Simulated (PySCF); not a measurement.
# Si₄N₂H₁₁−: runs on many settings, part 2 of 2

PySCF 2.14.0. Atoms count from 0.

### Step 5. Shielding tensors: PBE0/3-21G

Job settings and geometry (Å):

```
{"job": {"kind": "nmr", "xc": "PBE0", "basis": "3-21G", "pop": true, "scf": {"conv": 1e-06}}, "charge": -1, "multiplicity": 1}
Si    -2.379545    -0.582483     0.813887
N     -1.578675    -1.220244    -0.511057
Si    -0.236933    -0.808998    -1.393000
N      0.998185     0.172414    -0.504565
Si     1.914109    -0.660453     0.671896
Si     0.670221     1.840568    -0.342287
H     -3.539186    -1.467537     1.097247
H     -1.638349    -0.496974     2.109415
H     -2.967727     0.786196     0.687941
H      0.550328    -1.986992    -1.831382
H     -0.401686     0.020392    -2.618558
H      2.413114    -1.918486     0.103789
H      3.094100     0.167256     1.002099
H      1.242070    -0.960750     1.943936
H      0.276882     2.392413    -1.644879
H      1.922422     2.517932     0.055701
H     -0.346327     2.217777     0.648831
```

With the program's defaults for keys left out, this is: GIAO PBE0/3-21G NMR shielding, non-relativistic, gas phase.

What it wrote:

```text
final grid: 128784 points
cycle   1  E = -1266.5934955038  dE = -4.164e-01  |g| = 7.796e-01  |ddm| = 3.712e+00
cycle   2  E = -1265.9788686196  dE =  6.146e-01  |g| = 1.663e+00  |ddm| = 3.986e+00
cycle   3  E = -1266.7360423503  dE = -7.572e-01  |g| = 2.137e-01  |ddm| = 3.199e+00
cycle   4  E = -1266.7433957654  dE = -7.353e-03  |g| = 1.395e-01  |ddm| = 4.202e-01
cycle   5  E = -1266.7476843331  dE = -4.289e-03  |g| = 1.080e-02  |ddm| = 1.517e-01
cycle   6  E = -1266.7477298116  dE = -4.548e-05  |g| = 2.705e-03  |ddm| = 2.506e-02
cycle   7  E = -1266.7477323941  dE = -2.583e-06  |g| = 3.063e-04  |ddm| = 5.534e-03
cycle   8  E = -1266.7477324335  dE = -3.942e-08  |g| = 7.878e-05  |ddm| = 7.827e-04
converged SCF energy = -1266.7477324335

GIAO shielding tensors (ppm)
atom      isotropic    diamagn.    paramagn.     s11        s22        s33       span
  0 Si     532.887     874.453    -341.567    485.155    500.720    612.785    127.630
  1 N      235.836     332.548     -96.712     79.797    280.247    347.464    267.667
  2 Si     506.025     873.717    -367.691    447.282    495.745    575.049    127.768
  3 N      279.223     323.586     -44.363    213.946    295.696    328.026    114.080
  4 Si     502.279     875.143    -372.864    459.026    471.381    576.430    117.404
  5 Si     508.175     875.297    -367.122    460.785    482.242    581.500    120.715
  6 H       27.770      29.797      -2.028     23.240     24.905     35.164     11.924
  7 H       27.742      30.491      -2.749     23.304     26.357     33.564     10.260
  8 H       27.775      30.048      -2.273     23.560     25.473     34.293     10.733
  9 H       27.250      31.382      -4.132     22.569     25.108     34.074     11.505
 10 H       27.203      31.217      -4.015     21.885     25.260     34.464     12.579
 11 H       28.163      30.821      -2.657     24.099     26.277     34.113     10.014
 12 H       28.439      30.956      -2.518     24.166     26.324     34.826     10.661
 13 H       28.068      30.137      -2.069     23.249     26.748     34.208     10.959
 14 H       28.302      30.988      -2.687     24.303     26.216     34.386     10.083
 15 H       28.555      31.114      -2.559     24.410     26.521     34.734     10.324
 16 H       28.069      30.470      -2.401     23.498     26.995     33.715     10.217
```

Run time: 11 s. Hardware: 1 thread of Intel Xeon Platinum 8259CL at 2.50GHz, shared host; peak memory 0.68 GiB.

In short: δ Si4 -10.7, Si2 -11.5, Si0 -38.3, N1 33.3, H9 6.04, H6 5.51 ppm (means over like atoms).

### Step 6. J couplings: BP86/6-31G in acetone

Same as in step 5 but for these lines:

```diff
@@ -1,2 +1,2 @@
-{"job": {"kind": "nmr", "xc": "PBE0", "basis": "3-21G", "pop": true, "scf": {"conv": 1e-06}}, "charge": -1, "multiplicity": 1}
+{"job": {"kind": "j", "xc": "BP86", "basis": "6-31G", "solvent": "acetone", "scf": {"conv": 1e-08}}, "charge": -1, "multiplicity": 1}
 Si    -2.379545    -0.582483     0.813887
```

Method: BP86/6-31G indirect spin-spin coupling, non-relativistic, IEF-PCM acetone.

What it wrote:

```text
final grid: 128784 points
cycle   1  E = -1273.8591103787  dE =  4.134e-01  |g| = 9.773e-01  |ddm| = 3.910e+00
cycle   2  E = -1272.2193208638  dE =  1.640e+00  |g| = 2.424e+00  |ddm| = 5.954e+00
cycle   3  E = -1274.0582804032  dE = -1.839e+00  |g| = 3.429e-01  |ddm| = 5.429e+00
cycle   4  E = -1274.0685330036  dE = -1.025e-02  |g| = 3.128e-01  |ddm| = 7.758e-01
cycle   5  E = -1274.0898200786  dE = -2.129e-02  |g| = 4.835e-02  |ddm| = 3.769e-01
cycle   6  E = -1274.0906241087  dE = -8.040e-04  |g| = 7.885e-03  |ddm| = 1.020e-01
cycle   7  E = -1274.0906484620  dE = -2.435e-05  |g| = 1.068e-03  |ddm| = 1.811e-02
cycle   8  E = -1274.0906488063  dE = -3.443e-07  |g| = 3.685e-04  |ddm| = 2.192e-03
cycle   9  E = -1274.0906488109  dE = -4.651e-09  |g| = 5.155e-05  |ddm| = 7.349e-04
converged SCF energy = -1274.0906488109

Indirect spin-spin couplings (Hz)
  i      j    bonds     total        FC       PSO       DSO        SD
  0 Si   1 N    1      3.842     6.908    -3.115     0.049     0.001
  0 Si   2 Si   2      3.501     2.994     0.657    -0.022    -0.129
  0 Si   3 N    3      1.087     1.109    -0.024     0.007    -0.005
  0 Si   4 Si   4      0.287     0.257     0.044    -0.000    -0.014
  0 Si   6 H    1   -158.085  -158.296     0.808    -0.315    -0.281
  0 Si   7 H    1   -154.631  -154.786     0.823    -0.343    -0.325
  0 Si   8 H    1   -148.317  -148.476     0.817    -0.332    -0.326
  0 Si   9 H    3    -10.208   -10.238    -0.163     0.257    -0.064
  0 Si  10 H    3      0.628     0.549    -0.080     0.174    -0.015
  0 Si  13 H    5     -0.836    -0.747     0.020    -0.129     0.020
  0 Si  16 H    5     -1.304    -1.206     0.029    -0.189     0.062
  1 N    2 Si   1      1.814     5.149    -3.497     0.058     0.104
  1 N    3 N    2      0.947     1.039    -0.148     0.002     0.055
  1 N    4 Si   3     -0.056    -0.034    -0.018     0.000    -0.004
  1 N    5 Si   3     -0.194    -0.178    -0.007    -0.003    -0.006
  1 N    6 H    2    -10.056   -10.111     0.002     0.052     0.001
  1 N    7 H    2     -0.892    -1.029    -0.003     0.110     0.031
  1 N    8 H    2     -0.818    -0.963     0.002     0.115     0.028
  1 N    9 H    2    -11.169   -11.397     0.145     0.074     0.007
  1 N   10 H    2     -3.891    -4.188     0.160     0.114     0.023
  2 Si   3 N    1     -6.026    -5.144    -1.265     0.070     0.313
  2 Si   4 Si   2     -0.800    -0.692    -0.048     0.005    -0.065
  2 Si   5 Si   2     -0.329    -0.218    -0.053     0.005    -0.063
  2 Si   6 H    3    -16.305   -16.308    -0.173     0.253    -0.078
  2 Si   7 H    3      0.201     0.114    -0.004     0.090     0.001
  2 Si   8 H    3      0.824     0.719     0.016     0.082     0.008
  2 Si   9 H    1   -179.470  -179.853     1.206    -0.500    -0.323
  2 Si  10 H    1   -171.510  -171.864     1.192    -0.501    -0.336
  2 Si  11 H    3     -3.160    -3.171     0.047    -0.089     0.053
  2 Si  12 H    3     -5.777    -5.981    -0.039     0.267    -0.024
  2 Si  13 H    3      0.231     0.152     0.003     0.054     0.022
  2 Si  14 H    3     -3.176    -3.183     0.045    -0.088     0.051
  2 Si  15 H    3     -6.525    -6.727    -0.039     0.267    -0.025
  2 Si  16 H    3      0.163     0.089     0.002     0.049     0.023
  3 N    4 Si   1      5.355     7.463    -2.364     0.063     0.193
  3 N    5 Si   1      5.876     8.016    -2.396     0.064     0.193
  3 N    6 H    4     -0.195    -0.274    -0.014     0.094    -0.001
  3 N    7 H    4     -0.781    -0.758     0.032    -0.068     0.012
  3 N    8 H    4      0.207     0.198     0.010    -0.007     0.007
  3 N    9 H    2     -5.993    -6.004     0.060    -0.053     0.003
  3 N   10 H    2     -7.057    -7.062     0.072    -0.070     0.003
  3 N   11 H    2     -4.398    -4.404    -0.026     0.022     0.010
  3 N   12 H    2     -3.475    -3.493    -0.013     0.014     0.017
  3 N   13 H    2     -1.003    -1.005    -0.077     0.067     0.012
  3 N   14 H    2     -4.350    -4.357    -0.024     0.021     0.010
  3 N   15 H    2     -3.541    -3.562    -0.011     0.015     0.017
  3 N   16 H    2     -1.109    -1.105    -0.081     0.064     0.013
  4 Si   5 Si   2      1.203     1.296     0.022    -0.011    -0.104
  4 Si   7 H    5     -1.125    -1.044     0.026    -0.128     0.020
  4 Si   9 H    3     -2.890    -2.863     0.010    -0.087     0.050
  4 Si  10 H    3     -7.080    -7.214    -0.094     0.265    -0.037
  4 Si  11 H    1   -179.980  -180.362     1.119    -0.362    -0.374
  4 Si  12 H    1   -163.440  -163.786     1.028    -0.356    -0.326
  4 Si  13 H    1   -180.689  -181.096     1.199    -0.368    -0.423
  4 Si  14 H    3     -9.367    -9.540    -0.083     0.301    -0.044
  4 Si  15 H    3     -2.785    -2.813     0.016    -0.036     0.048
  4 Si  16 H    3      0.558     0.467    -0.013     0.084     0.021
  5 Si   6 H    5     -0.721    -0.870    -0.034     0.173     0.009
  5 Si   7 H    5     -0.542    -0.500    -0.006    -0.057     0.021
  5 Si   8 H    5     -1.176    -1.113     0.022    -0.104     0.019
  5 Si   9 H    3     -7.141    -7.284    -0.090     0.269    -0.036
  5 Si  10 H    3     -2.806    -2.769     0.010    -0.100     0.053
  5 Si  11 H    3     -9.425    -9.601    -0.081     0.301    -0.044
  5 Si  12 H    3     -2.751    -2.782     0.020    -0.036     0.048
  5 Si  13 H    3      0.543     0.451    -0.015     0.085     0.021
  5 Si  14 H    1   -179.984  -180.366     1.124    -0.365    -0.378
  5 Si  15 H    1   -164.180  -164.536     1.042    -0.358    -0.328
  5 Si  16 H    1   -179.276  -179.634     1.149    -0.376    -0.415
  6 H    7 H    2      2.557     3.726     0.088    -1.257         -
  6 H    8 H    2      2.902     4.094     0.096    -1.288         -
  6 H    9 H    4     -1.352    -0.580     0.159    -0.930         -
  6 H   10 H    4     -0.962    -0.062     0.168    -1.069         -
  6 H   11 H    6     -0.432     0.067     0.108    -0.606         -
  6 H   12 H    6     -0.588     0.161     0.151    -0.900         -
  6 H   14 H    6     -0.630     0.054     0.134    -0.818         -
  6 H   15 H    6     -0.226     0.593     0.161    -0.980         -
  7 H    8 H    2      6.305     7.216     0.046    -0.957         -
  7 H    9 H    4     -1.531    -0.818     0.121    -0.834         -
  7 H   10 H    4      1.217     2.217     0.186    -1.186         -
  7 H   11 H    6     -0.159     0.087     0.034    -0.280         -
  7 H   13 H    6      1.610     0.052    -0.359     1.917         -
  7 H   14 H    6     -0.368     0.182     0.101    -0.652         -
  7 H   16 H    6      1.418     0.453    -0.242     1.207         -
  8 H    9 H    4      0.980     2.142     0.217    -1.379         -
  8 H   10 H    4      1.041     1.174    -0.015    -0.117         -
  8 H   11 H    6     -0.741    -0.003     0.161    -0.899         -
  8 H   12 H    6     -0.579    -0.034     0.123    -0.667         -
  8 H   13 H    6     -0.222    -0.028     0.026    -0.219         -
  8 H   14 H    6      0.222     0.013    -0.062     0.271         -
  8 H   15 H    6     -0.269     0.241     0.085    -0.594         -
  8 H   16 H    6      1.555     0.183    -0.318     1.691         -
  9 H   10 H    2     13.389    14.308     0.019    -0.939         -
  9 H   11 H    4      1.279    -0.222    -0.354     1.855         -
  9 H   12 H    4     -0.562     0.291     0.153    -1.007         -
  9 H   13 H    4     -0.565    -0.089     0.064    -0.540         -
  9 H   14 H    4      0.354     1.125     0.161    -0.931         -
  9 H   15 H    4      1.474     2.385     0.231    -1.142         -
  9 H   16 H    4     -0.977     0.216     0.244    -1.438         -
 10 H   12 H    4      1.252     2.144     0.232    -1.124         -
 10 H   13 H    4     -1.020     0.165     0.248    -1.433         -
 10 H   14 H    4      1.348    -0.200    -0.366     1.915         -
 10 H   15 H    4     -0.528     0.319     0.154    -1.001         -
 10 H   16 H    4     -0.529    -0.078     0.062    -0.513         -
 11 H   12 H    2     -4.271    -2.896     0.076    -1.452         -
 11 H   13 H    2      4.598     6.019     0.097    -1.518         -
 11 H   14 H    4      1.026     2.008     0.227    -1.209         -
 11 H   15 H    4     -0.231     0.702     0.160    -1.094         -
 11 H   16 H    4     -1.215    -0.022     0.224    -1.417         -
 12 H   13 H    2      3.022     4.304     0.090    -1.373         -
 12 H   14 H    4     -0.261     0.663     0.161    -1.085         -
 12 H   15 H    4      0.909    -0.353    -0.299     1.561         -
 13 H   14 H    4     -1.264    -0.066     0.227    -1.424         -
 13 H   16 H    4      0.510     0.243    -0.087     0.354         -
 14 H   15 H    2     -4.408    -3.049     0.079    -1.439         -
 14 H   16 H    2      4.903     6.307     0.093    -1.496         -
 15 H   16 H    2      2.660     3.932     0.085    -1.358         -
```

It took 18 s on 1 thread of Intel Xeon Platinum 8259CL at 2.50GHz, shared host; peak memory 0.71 GiB.

This basis has no tight s functions, so the Fermi-contact terms are rough.

Key values: J(Si2,H9) -175.5 Hz, J(Si4,H11) -174.6 Hz, J(Si0,H6) -153.7 Hz (means over like pairs).

### Step 7. Side by side: spin-spin couplings

Couplings (Hz), each a mean over the pairs like the one named, with basis size and wall time:

```
                        run  Si4–H11  Si2–H9  Si0–H6  N1–Si2  Si0–N1  N3–Si4  H9–H10  functions  time
PBE0/def2-SVP in chloroform   -170.0  -168.4  -147.8    23.1    20.4    16.0    10.5        155  66 s
      BP86/6-31G in acetone   -174.6  -175.5  -153.7     1.8     3.8     5.6    13.4         92  18 s
```

### Step 8. Run by run: NMR shifts

Shifts (ppm) of some atoms, chosen among heavy atoms and hydrogens apart, means over like atoms, with basis size and wall time:

```
               run    H6   H11    Si2    Si4    Si0    N1     N3  functions     time
OLYP/6-311+G(2d,p)  5.93  5.14  -54.5  -61.3  -94.8  62.6   38.3        260  1.7 min
        PBE0/3-21G  5.51  5.00  -11.5  -10.7  -38.3  33.3  -10.1         92     11 s
```

### Step 9. Outcome

This closing draws on all 2 parts.

```
                                                                     quantity                                            value
                                largest coupling of the table (PBE0/def2-SVP)                      1J(Si,H) Si4–H11, -170.0 Hz
  1H shifts against TMS (OLYP/6-311+G(2d,p), means over atoms taken as alike)                             6.02, 5.93, 5.14 ppm
29Si shifts against TMS (OLYP/6-311+G(2d,p), means over atoms taken as alike)                          -54.5, -61.3, -94.8 ppm
                                  15N shifts against NH3 (OLYP/6-311+G(2d,p))                                   62.6, 38.3 ppm
                                    range of J(Si4,H11), mean over like pairs                              -174.6 to -170.0 Hz
                                                    range of the shift of Si0                               -94.8 to -38.3 ppm
                                                property runs in this session  5, of which 0 failed and 1 gave unsound results
```

In words: Single values in the summary come from the first run of each kind that ended normally (PBE0/def2-SVP; OLYP/6-311+G(2d,p)), which need not be the best level. In the run at PBE0/def2-SVP, the largest coupling of the table is Si4–H11 (mean over like pairs), -170.0 Hz, of which the Fermi-contact term gives -170.3 Hz. Couplings across rotatable bonds belong to this one conformer; where others are populated, the observed values are averages. At OLYP/6-311+G(2d,p): Shielding is most anisotropic at Si0 (span 163 ppm, paramagnetic term -445 ppm). The coupling Si4–H11, as a mean over pairs of its kind, runs from -174.6 Hz (BP86/6-31G in acetone) to -170.0 Hz (PBE0/def2-SVP in chloroform). Across the 2 runs the shift of Si0 moves most, between -94.8 (OLYP/6-311+G(2d,p)) and -38.3 ppm (PBE0/3-21G). Couplings from bases without tight functions are rough.
